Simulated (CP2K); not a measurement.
The system is CsLiCr2Te2S3.

```
CELL_PARAMETERS angstrom
3.60358 0.00000 0.00000
-1.80179 3.12079 0.00000
0.00000 0.00000 19.06651
ATOMIC_POSITIONS crystal
Cs 0.00000 0.00000 0.37399
Li 0.66667 0.33333 0.01607
Cr 0.00000 0.00000 0.86637
Cr 0.33333 0.66667 0.16833
Te 0.33333 0.66667 0.53891
Te 0.66667 0.33333 0.77276
S 0.00000 0.00000 0.10030
S 0.33333 0.66667 0.92920
S 0.66667 0.33333 0.23408
```

The cell was built by a generator and needn't be a form met in nature.

Program: CP2K 2026.2. Alike in all runs: potentials or basis POTENTIAL_UZH Cs GTH-PBE-q9, Li GTH-PBE-q3, Te GTH-PBE-q6, S GTH-PBE-q6; GTH_POTENTIALS Cr GTH-PBE-q14; TZVP-MOLOPT-PBE-GTH, TZVP-MOLOPT-SR-GTH basis; spin collinear, ferromagnetic start; cell as given; k mesh 9 × 9 × 2; smearing fermi-dirac 0.05 eV.

Task: Order these runs on this cell by their pressure, lowest first.
A. level LDA; points a segment of the path (NPOINTS) 8; bands added on the path 6; CUTOFF of the grids 1000 Ry
B. level PBE; CUTOFF of the grids 500 Ry; hirshfeld SHAPE_FUNCTION DENSITY; VORONOI_RADII VDW
C. level PBEsol; points a segment of the path (NPOINTS) 8; bands added on the path 6; CUTOFF of the grids 1000 Ry

Result: A (-3.2 GPa), C (-1.6 GPa), B (0.9 GPa).

Caveats: the basis of atomic orbitals isn't converged, which shifts pressures, moduli and gaps; only a ferromagnetic start was run, and an antiferromagnetic order may lie lower in energy; the potentials were made for another functional, which shifts forces and pressure (some runs).

Timing: 3 timed runs behind this (inputs of 9 atoms) took 2.5 to 3.8 min of wall time each, on 6 MPI ranks of Intel Xeon 6975P-C (Granite Rapids). Of these: LDA band structure, 2.5 min; PBEsol band structure, 3.8 min. Launch command of the longest: `OMP_NUM_THREADS=1 mpirun -n 6 cp2k.psmp -i cslicr2te2s3_bands.inp -o cslicr2te2s3_bands.out`. This isn't a like-for-like benchmark. The hosts were shared, so the times are rough.
